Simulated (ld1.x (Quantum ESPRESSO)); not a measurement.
# Samarium: generating and testing a PAW potential

Do these settings give a usable potential? It is generated, then checked for transferability, scattering, ghosts and hardness.

The numbers are computed with ld1.x (Quantum ESPRESSO) 7.5 (LDA (PW92), scalar-relativistic, spin-unpolarised reference atom).

### 1 The atom and the settings

The settings as typed:

| Property | Result |
| --- | --- |
| element | samarium (Sm, Z = 62) |
| type | PAW |
| frozen core | [Kr] 4d10 |
| valence charge | 16 |
| reference configuration | 4f6 5s2 5p6 5d0 6s2 6p0 |
| partial waves | 5s (bound): rcut 2.18, rcutus 2.36 bohr; 6s (bound): rcut 2.18, rcutus 2.36 bohr; 5p (bound): rcut 2.72, rcutus 3.50 bohr; 6p (bound, empty): rcut 2.72, rcutus 3.50 bohr; 5d (bound, empty): rcut 2.36, rcutus 3.08 bohr; 5d channel at 1.65 Ry: rcut 2.36, rcutus 3.08 bohr; 4f (bound): rcut 1.38, rcutus 1.88 bohr; 4f channel at 0.75 Ry: rcut 1.38, rcutus 1.88 bohr |
| local potential | all-electron potential smoothed inside 3.26 bohr (lloc = -2) |
| core correction | Bessel-smoothed model core inside 0.95 bohr |
| augmentation charge | BESSEL, radius 1.20 bohr |

The outer shells as boxes (Hund's rule for the drawing; the calculation is spin-unpolarised):

```
[Kr] core
4d [↑↓][↑↓][↑↓][↑↓][↑↓]
4f [↑ ][↑ ][↑ ][↑ ][↑ ][↑ ][  ]
5s [↑↓]
5p [↑↓][↑↓][↑↓]
5d [  ][  ][  ][  ][  ]
6s [↑↓]
6p [  ][  ][  ]
```

An earlier all-electron run gives the scale for the radii.

All-electron outer shells of the reference configuration (LDA (PW92), scalar-relativistic, ld1.x):

```tsv
shell	level (eV)	outermost node (bohr)	outermost maximum (bohr)
4p	-246.92	0.30	0.56
4d	-128.67	0.28	0.59
5s	-43.39	0.69	1.27
5p	-23.32	0.74	1.43
6s	-3.72	1.70	3.62
4f	-2.67	–	0.61
5d	-1.83	0.84	2.19
6p	-1.25	2.06	4.94
```

### 2 Generating the potential

The input, Sm.in:

```
 &input
   title='Sm', zed=62., rel=1, dft='PW', iswitch=3,
   config='[Xe] 4f6 5d0 6s2 6p0',
   nld=4, rlderiv=3.80, eminld=-5.0, emaxld=5.0, deld=0.02
 /
 &inputp
   pseudotype=3, lpaw=.true., tm=.true., lloc=-2, rcloc=3.26,
   nlcc=.true., new_core_ps=.true., rcore=0.95,
   which_augfun='BESSEL', rmatch_augfun=1.20,
   file_pseudopw='Sm.UPF', file_wfcaegen='ae.wfc', file_wfcncgen='nc.wfc', file_beta='beta', file_chi='chi', file_wfcusgen='us.wfc'
 /
8
5S  1  0   2.00   0.00  2.18  2.36  0.0
6S  2  0   2.00   0.00  2.18  2.36  0.0
5P  2  1   6.00   0.00  2.72  3.50  0.0
6P  3  1   0.00   0.00  2.72  3.50  0.0
5D  3  2   0.00   0.00  2.36  3.08  0.0
5D  3  2   0.00   1.65  2.36  3.08  0.0
4F  4  3   6.00   0.00  1.38  1.88  0.0
4F  4  3   0.00   0.75  1.38  1.88  0.0
 &test
   configts(1)='4f6 5s2 5p6 5d0 6s2 6p0'
 /
```

The run is started by

```console
ld1.x < Sm.in > Sm.out
```

What the program wrote to Sm.out (without the banner and most projector matrices):

```text
     Program LD1 v.7.5
     --------------------------- All-electron run ----------------------------

     Sm
     scalar relativistic calculation

     atomic number is 62.00
     dft =PW   lsd =0 sic =0 latt =0  beta=0.20 tr2=1.0E-14
     Exchange-correlation= PW
                           (   1   4   0   0   0   0   0)
     mesh =1259 r(mesh) =  99.27220 a.u. xmin = -7.00 dx = 0.01250
     1 Ry =  13.60569312 eV, c = 137.03599908

     n l     nl                  e(Ry)          e(Ha)          e(eV)
     1 0     1S 1( 2.00)     -3427.6027     -1713.8014    -46634.9109
     2 0     2S 1( 2.00)      -560.1818      -280.0909     -7621.6614
     2 1     2P 1( 6.00)      -499.9238      -249.9619     -6801.8101
     3 0     3S 1( 2.00)      -122.6938       -61.3469     -1669.3342
     3 1     3P 1( 6.00)      -103.8567       -51.9284     -1413.0428
     4 0     4S 1( 2.00)       -24.3427       -12.1714      -331.1996
     4 1     4P 1( 6.00)       -18.1484        -9.0742      -246.9209
     3 2     3D 1(10.00)       -78.2968       -39.1484     -1065.2823
     5 0     5S 1( 2.00)        -3.1893        -1.5947       -43.3931
     5 1     5P 1( 6.00)        -1.7142        -0.8571       -23.3234
     4 2     4D 1(10.00)        -9.4573        -4.7287      -128.6736
     4 3     4F 1( 6.00)        -0.1960        -0.0980        -2.6673
     5 2     5D 1( 0.00)        -0.1347        -0.0674        -1.8328
     6 0     6S 1( 2.00)        -0.2735        -0.1368        -3.7214
     6 1     6P 1( 0.00)        -0.0922        -0.0461        -1.2550

     final scf error:  6.2E-15 reached in  29 iterations

     Etot =  -20839.994721 Ry,  -10419.997361 Ha, -283542.572859 eV

     Ekin =   22272.829290 Ry,   11136.414645 Ha,  303037.280302 eV
     Encl =  -50748.692257 Ry,  -25374.346129 Ha, -690471.133245 eV
     Eh   =    8091.892247 Ry,    4045.946123 Ha,  110095.802692 eV
     Exc  =    -456.024001 Ry,    -228.012000 Ha,   -6204.522608 eV

     normalization and overlap integrals

     s(1S/1S) =  1.000000  <r> =   0.0228  <r2> =    0.0007  r(max) =   0.0144
     s(2S/2S) =  1.000000  <r> =   0.0971  <r2> =    0.0111  r(max) =   0.0819
     s(2P/2P) =  1.000000  <r> =   0.0855  <r2> =    0.0089  r(max) =   0.0662
     s(3S/3S) =  1.000000  <r> =   0.2552  <r2> =    0.0744  r(max) =   0.2341
     s(3P/3P) =  1.000000  <r> =   0.2535  <r2> =    0.0745  r(max) =   0.2283
     s(4S/4S) =  1.000000  <r> =   0.5794  <r2> =    0.3791  r(max) =   0.5408
     s(4P/4P) =  1.000000  <r> =   0.6136  <r2> =    0.4284  r(max) =   0.5615
     s(3D/3D) =  1.000000  <r> =   0.2311  <r2> =    0.0628  r(max) =   0.1869
     s(5S/5S) =  1.000000  <r> =   1.4085  <r2> =    2.2350  r(max) =   1.2654
     s(5P/5P) =  1.000000  <r> =   1.6629  <r2> =    3.1514  r(max) =   1.4339
     s(4D/4D) =  1.000000  <r> =   0.6710  <r2> =    0.5229  r(max) =   0.5903
     s(4F/4F) =  1.000001  <r> =   1.0180  <r2> =    1.4665  r(max) =   0.6129
     s(5D/5D) =  1.000000  <r> =   3.2915  <r2> =   13.5869  r(max) =   2.1932
     s(6S/6S) =  1.000000  <r> =   4.2610  <r2> =   20.6451  r(max) =   3.6160
     s(6P/6P) =  1.000000  <r> =   5.9583  <r2> =   40.7716  r(max) =   4.9425

     ------------------------ End of All-electron run ------------------------

     --------------------- Generating PAW atomic setup --------------------

      Generating local potential from pseudized AE potential:
      Matching radius rcloc =   3.2600
      Enforcing V''(0)=0 (lloc=-2)

      Local pseudo, rcloc= 3.231 Estimated cut-off energy=     3.12 Ry

      Computing core charge for nlcc:

       r > 0.96 : true rho core
      Core charge pseudized with two Bessel functions
      Integrated core pseudo-charge :  22.90
      Wfc-us  5S rcutus= 2.335  Estimated cut-off energy=    10.19 Ry
      Wfc-us  6S rcutus= 2.335  Estimated cut-off energy=    20.62 Ry
      Wfc-us  5P rcutus= 3.483  Estimated cut-off energy=     7.36 Ry
      Wfc-us  6P rcutus= 3.483  Estimated cut-off energy=    13.82 Ry
      Wfc-us  5D rcutus= 3.074  Estimated cut-off energy=    12.02 Ry
      Wfc-us  5D rcutus= 3.074  Estimated cut-off energy=    22.74 Ry
      Wfc-us  4F rcutus= 1.864  Estimated cut-off energy=    45.95 Ry
      Wfc-us  4F rcutus= 1.864  Estimated cut-off energy=    77.46 Ry

     Required augmentation: BESSEL   radius:    1.200000
     Suggested rho cutoff for augmentation: 106.71 Ry

     Estimated PAW energy = -589.389229 Ryd

     The PAW screened D coefficients
    -2.51684    -0.54628     0.00000     0.00000     0.00000     0.00000
     0.00000     0.00000
    -0.54628    -0.43353     0.00000     0.00000     0.00000     0.00000
     0.00000     0.00000
     0.00000     0.00000    -1.68541    -0.26008     0.00000     0.00000
     0.00000     0.00000
     0.00000     0.00000    -0.26008    -0.97181     0.00000     0.00000
     0.00000     0.00000
     0.00000     0.00000     0.00000     0.00000    -0.37856    -0.49215
     0.00000     0.00000
     0.00000     0.00000     0.00000     0.00000    -0.49215    -1.96923
     0.00000     0.00000
     0.00000     0.00000     0.00000     0.00000     0.00000     0.00000
    -2.06153    -2.16719
     0.00000     0.00000     0.00000     0.00000     0.00000     0.00000
    -2.16719    -5.84050

     The PAW descreened D coefficients (US)
    -2.96622    -1.55729     0.00000     0.00000     0.00000     0.00000
     0.00000     0.00000
    -1.55729    -1.02159     0.00000     0.00000     0.00000     0.00000
     0.00000     0.00000
     0.00000     0.00000     6.11301    -2.98169     0.00000     0.00000
     0.00000     0.00000
     0.00000     0.00000    -2.98169    -5.68188     0.00000     0.00000
     0.00000     0.00000
     0.00000     0.00000     0.00000     0.00000     0.60367    -1.62082
     0.00000     0.00000
     0.00000     0.00000     0.00000     0.00000    -1.62082    -5.91504
     0.00000     0.00000
     0.00000     0.00000     0.00000     0.00000     0.00000     0.00000
     3.50950    -0.13815
     0.00000     0.00000     0.00000     0.00000     0.00000     0.00000
    -0.13815    -5.79919

     ------------------- End of pseudopotential generation -------------------

     [... the all-electron block is printed once more ...]


     Computing logarithmic derivative in   3.77777
     Computing logarithmic derivative in   3.77777
     Computing the partial wave expansion
     R is outside the sphere for l=    0 j= 0.00
     R is outside the sphere for l=    0 j= 0.00
     R is outside the sphere for l=    1 j= 0.00
     R is outside the sphere for l=    1 j= 0.00
     R is outside the sphere for l=    2 j= 0.00
     R is outside the sphere for l=    2 j= 0.00
     R is outside the sphere for l=    3 j= 0.00
     R is outside the sphere for l=    3 j= 0.00

     ---------------------- Testing the pseudopotential ----------------------

     Sm
     scalar relativistic calculation

     atomic number is 62.00   valence charge is 16.00
     dft = SLA  PW   NOGX NOGC   lsd =0 sic =0 latt =0  beta=0.20 tr2=1.0E-14
     mesh =1259 r(mesh) =  99.27220 xmin = -7.00 dx = 0.01250

     n l     nl             e AE (Ry)        e PS (Ry)    De AE-PS (Ry)
     4 3     4F   1( 6.00)       -0.19604       -0.19606        0.00002
     1 0     5S   1( 2.00)       -3.18934       -3.18937        0.00003
     2 1     5P   1( 6.00)       -1.71424       -1.71425        0.00001
     3 2     5D   1( 0.00)       -0.13471       -0.13473        0.00002
     2 0     6S   1( 2.00)       -0.27352       -0.27354        0.00002
     3 1     6P   1( 0.00)       -0.09224       -0.09227        0.00003

     eps = 3.0E-15  iter = 14

     Etot =  -20839.994721 Ry,  -10419.997361 Ha, -283542.572859 eV
     Etotps =  -589.389236 Ry,    -294.694618 Ha,   -8019.049076 eV

     Ekin =     317.245143 Ry,     158.622571 Ha,    4316.340056 eV
     Encl =    -599.632378 Ry,    -299.816189 Ha,   -8158.414121 eV
     Ehrt =     149.022012 Ry,      74.511006 Ha,    2027.547768 eV
     Ecxc =    -456.024013 Ry,    -228.012007 Ha,   -6204.522779 eV
     (Ecc =     -72.710826 Ry,     -36.355413 Ha,    -989.281184 eV)

     ---------------------- End of pseudopotential test ----------------------
```

Run time: 1.6 s. Hardware: 1 thread of Neoverse-V2, shared host. This counts the later configuration tests of the new file too.

All-electron and pseudo partial waves u(r) = r·R(r), from the program's wave files:

| r (bohr) | 5d AE | 5d PS | 6p AE | 6p PS |
| --- | --- | --- | --- | --- |
| 0.175 | 0.1360 | 0.0012 | 0.0712 | 0.0301 |
| 0.350 | -0.1267 | 0.0090 | -0.0560 | 0.1152 |
| 0.525 | -0.2282 | 0.0291 | -0.1008 | 0.2408 |
| 0.700 | -0.1290 | 0.0647 | -0.0139 | 0.3857 |
| 0.875 | 0.0372 | 0.1162 | 0.0899 | 0.5256 |
| 1.050 | 0.1974 | 0.1814 | 0.1588 | 0.6377 |
| 1.225 | 0.3270 | 0.2553 | 0.1850 | 0.7039 |
| 1.400 | 0.4226 | 0.3317 | 0.1765 | 0.7143 |
| 1.575 | 0.4884 | 0.4038 | 0.1440 | 0.6677 |
| 1.750 | 0.5304 | 0.4654 | 0.0971 | 0.5719 |
| 1.925 | 0.5542 | 0.5123 | 0.0427 | 0.4407 |
| 2.100 | 0.5645 | 0.5426 | -0.0144 | 0.2919 |
| 2.275 | 0.5652 | 0.5568 | -0.0709 | 0.1429 |
| 2.450 | 0.5589 | 0.5575 | -0.1249 | 0.0079 |
| 2.625 | 0.5478 | 0.5484 | -0.1751 | -0.1041 |
| 2.800 | 0.5334 | 0.5339 | -0.2209 | -0.1900 |
| 2.975 | 0.5169 | 0.5170 | -0.2622 | -0.2525 |
| 3.150 | 0.4991 | 0.4991 | -0.2989 | -0.2973 |
| 3.325 | 0.4805 | 0.4805 | -0.3310 | -0.3310 |
| 3.500 | 0.4615 | 0.4615 | -0.3588 | -0.3588 |
| 3.675 | 0.4424 | 0.4424 | -0.3824 | -0.3824 |
| 3.850 | 0.4233 | 0.4233 | -0.4021 | -0.4021 |
| 4.025 | 0.4045 | 0.4045 | -0.4181 | -0.4181 |
| 4.200 | 0.3859 | 0.3859 | -0.4308 | -0.4308 |
| 4.375 | 0.3677 | 0.3677 | -0.4403 | -0.4403 |
| 4.550 | 0.3500 | 0.3500 | -0.4470 | -0.4470 |

### 3 Testing the new file in other configurations

The input, Sm.test.in:

```
 &input
   title='Sm', zed=62., rel=1, dft='PW', iswitch=2,
   config='[Xe] 4f6 5d0 6s2 6p0'
 /
 &test
   file_pseudo='Sm.UPF', nconf=10,
   configts(1)='4f6 5s2 5p6 5d0 6s2 6p0',
   configts(2)='4f6 5s2 5p6 5d0 6s1 6p0',
   configts(3)='4f6 5s2 5p6 5d0 6s0 6p0',
   configts(4)='4f5 5s2 5p6 5d0 6s0 6p0',
   configts(5)='4f6 5s2 5p6 5d0.5 6s1.5 6p0',
   configts(6)='4f6 5s1 5p6 5d0 6s2 6p0',
   configts(7)='4f6 5s2 5p6 5d0 6s0 6p2',
   configts(8)='4f6 5s2 5p6 5d0 6s1.5 6p0',
   configts(9)='4f6 5s2 5p6 5d0 6s2 6p0', lsdts(9)=1,
   configts(10)='4f6 5s2 5p6 5d0 6s1 6p0', lsdts(10)=1
 /
```

The run is started by

```console
ld1.x < Sm.test.in > Sm.test.out
```

Sm.test.out, the pseudopotential blocks:

```text
     ---------------------- Testing the pseudopotential ----------------------

     Sm
     scalar relativistic calculation

     atomic number is 62.00   valence charge is 16.00
     dft =SLA  PW   NOGX NOGC   lsd =0 sic =0 latt =0  beta=0.20 tr2=1.0E-14
     mesh =1259 r(mesh) =  99.27220 xmin = -7.00 dx = 0.01250

     n l     nl             e AE (Ry)        e PS (Ry)    De AE-PS (Ry)
     4 3     4F   1( 6.00)       -0.19604       -0.19606        0.00002
     1 0     5S   1( 2.00)       -3.18934       -3.18937        0.00003
     2 1     5P   1( 6.00)       -1.71424       -1.71425        0.00001
     3 2     5D   1( 0.00)       -0.13471       -0.13473        0.00002
     2 0     6S   1( 2.00)       -0.27352       -0.27354        0.00002
     3 1     6P   1( 0.00)       -0.09224       -0.09227        0.00003

     eps = 3.2E-15  iter = 14

     Etot =  -20839.994721 Ry,  -10419.997360 Ha, -283542.572858 eV
     Etotps =  -589.389236 Ry,    -294.694618 Ha,   -8019.049077 eV

     Ekin =     317.245143 Ry,     158.622571 Ha,    4316.340056 eV
     Encl =    -599.632378 Ry,    -299.816189 Ha,   -8158.414122 eV
     Ehrt =     149.022012 Ry,      74.511006 Ha,    2027.547769 eV
     Ecxc =    -456.024013 Ry,    -228.012007 Ha,   -6204.522779 eV
     (Ecc =     -72.710826 Ry,     -36.355413 Ha,    -989.281184 eV)

     ---------------------- End of pseudopotential test ----------------------

     ---------------------- Testing the pseudopotential ----------------------

     Sm
     scalar relativistic calculation

     atomic number is 62.00   valence charge is 16.00
     dft =SLA  PW   NOGX NOGC   lsd =0 sic =0 latt =0  beta=0.20 tr2=1.0E-14
     mesh =1259 r(mesh) =  99.27220 xmin = -7.00 dx = 0.01250

     n l     nl             e AE (Ry)        e PS (Ry)    De AE-PS (Ry)
     4 3     4F   1( 6.00)       -0.64991       -0.65031        0.00040
     1 0     5S   1( 2.00)       -3.64799       -3.64859        0.00060
     2 1     5P   1( 6.00)       -2.17118       -2.17260        0.00142
     3 2     5D   1( 0.00)       -0.54655       -0.54695        0.00039
     2 0     6S   1( 1.00)       -0.63774       -0.63777        0.00004
     3 1     6P   1( 0.00)       -0.40041       -0.39958       -0.00083

     eps = 9.4E-15  iter = 16

     Etot =  -20839.543001 Ry,  -10419.771500 Ha, -283536.426893 eV
     Etotps =  -588.937327 Ry,    -294.468664 Ha,   -8012.900546 eV
     dEtot_ae =       0.451720 Ry
     dEtot_ps =       0.451909 Ry,   Delta E=      -0.000189 Ry

     Ekin =     316.980626 Ry,     158.490313 Ha,    4312.741120 eV
     Encl =    -592.173067 Ry,    -296.086534 Ha,   -8056.925030 eV
     Ehrt =     141.993163 Ry,      70.996582 Ha,    1931.915406 eV
     Ecxc =    -455.738049 Ry,    -227.869025 Ha,   -6200.632043 eV
     (Ecc =     -72.710826 Ry,     -36.355413 Ha,    -989.281184 eV)

     ---------------------- End of pseudopotential test ----------------------

     ---------------------- Testing the pseudopotential ----------------------

     Sm
     scalar relativistic calculation

     atomic number is 62.00   valence charge is 16.00
     dft =SLA  PW   NOGX NOGC   lsd =0 sic =0 latt =0  beta=0.20 tr2=1.0E-14
     mesh =1259 r(mesh) =  99.27220 xmin = -7.00 dx = 0.01250

     n l     nl             e AE (Ry)        e PS (Ry)    De AE-PS (Ry)
     4 3     4F   1( 6.00)       -1.17610       -1.17610        0.00000
     1 0     5S   1( 2.00)       -4.18038       -4.18157        0.00119
     2 1     5P   1( 6.00)       -2.69903       -2.70183        0.00280
     3 2     5D   1( 0.00)       -1.01256       -1.01360        0.00104
     2 0     6S   1( 0.00)       -1.01339       -1.01368        0.00029
     3 1     6P   1( 0.00)       -0.71104       -0.70864       -0.00240

     eps = 2.2E-15  iter = 20

     Etot =  -20838.713284 Ry,  -10419.356642 Ha, -283525.138017 eV
     Etotps =  -588.107217 Ry,    -294.053608 Ha,   -8001.606317 eV
     dEtot_ae =       1.281437 Ry
     dEtot_ps =       1.282019 Ry,   Delta E=      -0.000582 Ry

     Ekin =     316.442719 Ry,     158.221359 Ha,    4305.422525 eV
     Encl =    -583.409444 Ry,    -291.704722 Ha,   -7937.689862 eV
     Ehrt =     134.308768 Ry,      67.154384 Ha,    1827.363881 eV
     Ecxc =    -455.449260 Ry,    -227.724630 Ha,   -6196.702861 eV
     (Ecc =     -72.710826 Ry,     -36.355413 Ha,    -989.281184 eV)

     ---------------------- End of pseudopotential test ----------------------
```

7 tests gave no usable energy difference (4f5 5s2 5p6 5d0 6s0 6p0; 4f6 5s2 5p6 5d0.5 6s1.5 6p0; 4f6 5s1 5p6 5d0 6s2 6p0; 4f6 5s2 5p6 5d0 6s0 6p2; others); the test run stopped with "negative rho".

Energies count from the reference configuration 4f6 5s2 5p6 5d0 6s2 6p0; the error is all-electron less pseudo.

```tsv
valence configuration	charge	ΔE all-electron (eV)	error AE − PS (meV)
4f6 5s2 5p6 5d0 6s1 6p0	+1	6.146	-2.6
4f6 5s2 5p6 5d0 6s0 6p0	+2	17.435	-7.9
```

### 4 Does it scatter like the atom?

Taken from the files of the generation run. The phase is arctan(r·u′/u) with u = r·R, unwrapped, with energies in Ry. A pole is an energy at which the radial function vanishes at the test radius. The pseudo phase is shifted by a multiple of π to meet the all-electron one at the reference energy. Levels narrower than the energy grid can be missing from the poles. The last column is the largest difference on the grid between −1 and +1 Ry.

| channel | radius (bohr) | reference (Ry) | poles AE | poles PS | window around the reference with phases within 0.05 rad (Ry) | largest difference near zero (rad) |
| --- | --- | --- | --- | --- | --- | --- |
| s | 3.78 | -0.27 | -3.19, 0.83 | -3.19, 0.83 | the whole range | 0.000 |
| p | 3.78 | -0.09 | -1.68, 1.65 | -1.68, 1.63 | below 3.4 | 0.003 |
| d | 3.78 | -0.13 | 0.20, 3.21 | 0.20, 3.20 | below 4.8 | 0.001 |
| f | 3.78 | -0.20 | -0.18, 2.09 | -0.18, 2.12 | below 3.0 | 0.001 |

Phases (rad) along the scan:

| E (Ry) | p AE | p PS | s AE | s PS |
| --- | --- | --- | --- | --- |
| -5.00 | 1.447 | 1.447 | 1.445 | 1.445 |
| -4.48 | 1.439 | 1.439 | 1.436 | 1.436 |
| -3.96 | 1.429 | 1.429 | 1.425 | 1.425 |
| -3.44 | 1.417 | 1.417 | 1.408 | 1.409 |
| -2.92 | 1.401 | 1.401 | -1.738 | -1.738 |
| -2.40 | 1.375 | 1.375 | -1.765 | -1.764 |
| -1.88 | 1.282 | 1.282 | -1.801 | -1.801 |
| -1.36 | -1.783 | -1.783 | -1.867 | -1.867 |
| -0.84 | -1.876 | -1.876 | -2.035 | -2.035 |
| -0.32 | -2.076 | -2.076 | -3.077 | -3.077 |
| 0.20 | -3.160 | -3.162 | -4.469 | -4.469 |
| 0.72 | -4.406 | -4.408 | -4.688 | -4.687 |
| 1.24 | -4.633 | -4.635 | -4.788 | -4.788 |
| 1.76 | -4.729 | -4.732 | -4.886 | -4.885 |
| 2.28 | -4.803 | -4.808 | -5.081 | -5.077 |
| 2.80 | -4.897 | -4.908 | -6.192 | -6.157 |
| 3.32 | -5.128 | -5.167 | -7.493 | -7.489 |
| 3.84 | -6.653 | -6.791 | -7.700 | -7.700 |
| 4.36 | -7.564 | -7.572 | -7.779 | -7.780 |
| 4.88 | -7.721 | -7.719 | -7.825 | -7.827 |

### 5 Plane-wave convergence, by spherical Bessel functions

This step uses the generator's waves and projectors in a separate script. Basis: spherical Bessel functions vanishing at 20 bohr, q² up to the cutoff; potential fixed at the reference.

All-electron valence levels (Ry): 5s -3.1893, 6s -0.2735, 5p -1.7142, 6p -0.0922, 5d -0.1347, 4f -0.1960. The lowest levels of each channel (Ry) by cutoff; the last column sums, over occupied levels, occupation times the distance from the level at 400 Ry. A positive value at high cutoff is not a bound level.

| cutoff (Ry) | s #1 | s #2 | p #1 | p #2 | d #1 | f #1 | Σ f·Δε (mRy) |
| --- | --- | --- | --- | --- | --- | --- | --- |
| 8 | -3.1837 | -0.2534 | -1.7141 | -0.0725 | -0.1328 | 0.0938 | 1791.8 |
| 15 | -3.1890 | -0.2721 | -1.7142 | -0.0919 | -0.1346 | 0.0394 | 1416.4 |
| 25 | -3.1893 | -0.2735 | -1.7142 | -0.0922 | -0.1347 | -0.1679 | 169.3 |
| 40 | -3.1893 | -0.2736 | -1.7142 | -0.0922 | -0.1348 | -0.1953 | 4.7 |
| 55 | -3.1893 | -0.2736 | -1.7142 | -0.0922 | -0.1348 | -0.1958 | 1.8 |
| 60 | -3.1893 | -0.2736 | -1.7142 | -0.0922 | -0.1348 | -0.1959 | 0.9 |
| 80 | -3.1894 | -0.2736 | -1.7142 | -0.0922 | -0.1348 | -0.1960 | 0.3 |
| 400 | -3.1894 | -0.2736 | -1.7142 | -0.0922 | -0.1348 | -0.1961 | 0.0 |

The sum stays within 10 mRy from 40 Ry and within 1 mRy from 60 Ry. The sum leaves out empty levels, which can need more. Ghost test: no level below the all-electron spectrum of its channel (s, p, d, f tested).

### 6 Outcome

| quantity | value |
| --- | --- |
| cutoffs for 10 and 1 mRy, occupied levels | 40 Ry and 60 Ry |
| bound ghosts | none found |
| largest test error (AE − PS) | -7.9 meV, for 4f6 5s2 5p6 5d0 6s0 6p0 (7 tests unsolved) |
| largest phase difference near zero energy, channels read | 0.003 rad |
| lowest eigenvalue of the overlap (Bessel basis) | 0.084 (p) |

What this shows: The worst unpolarised test, 4f6 5s2 5p6 5d0 6s0 6p0, is off by 7.9 meV on 17.4 eV; by total energies transferability rates as good where solved. The test run broke off, so later configurations gave nothing; the verdict rests on few tests. It counts as of middling hardness, with 40 Ry needed at the looser tolerance. The slowest occupied level is 4f: taken alone it needs 40 Ry to come within 1 mRy, against 18 Ry for 6s. It is free of bound ghosts as far as tested. Near zero energy the phases of the channels with partial waves agree within 0.003 rad. These are tests on the free atom; a crystal test is still owed.
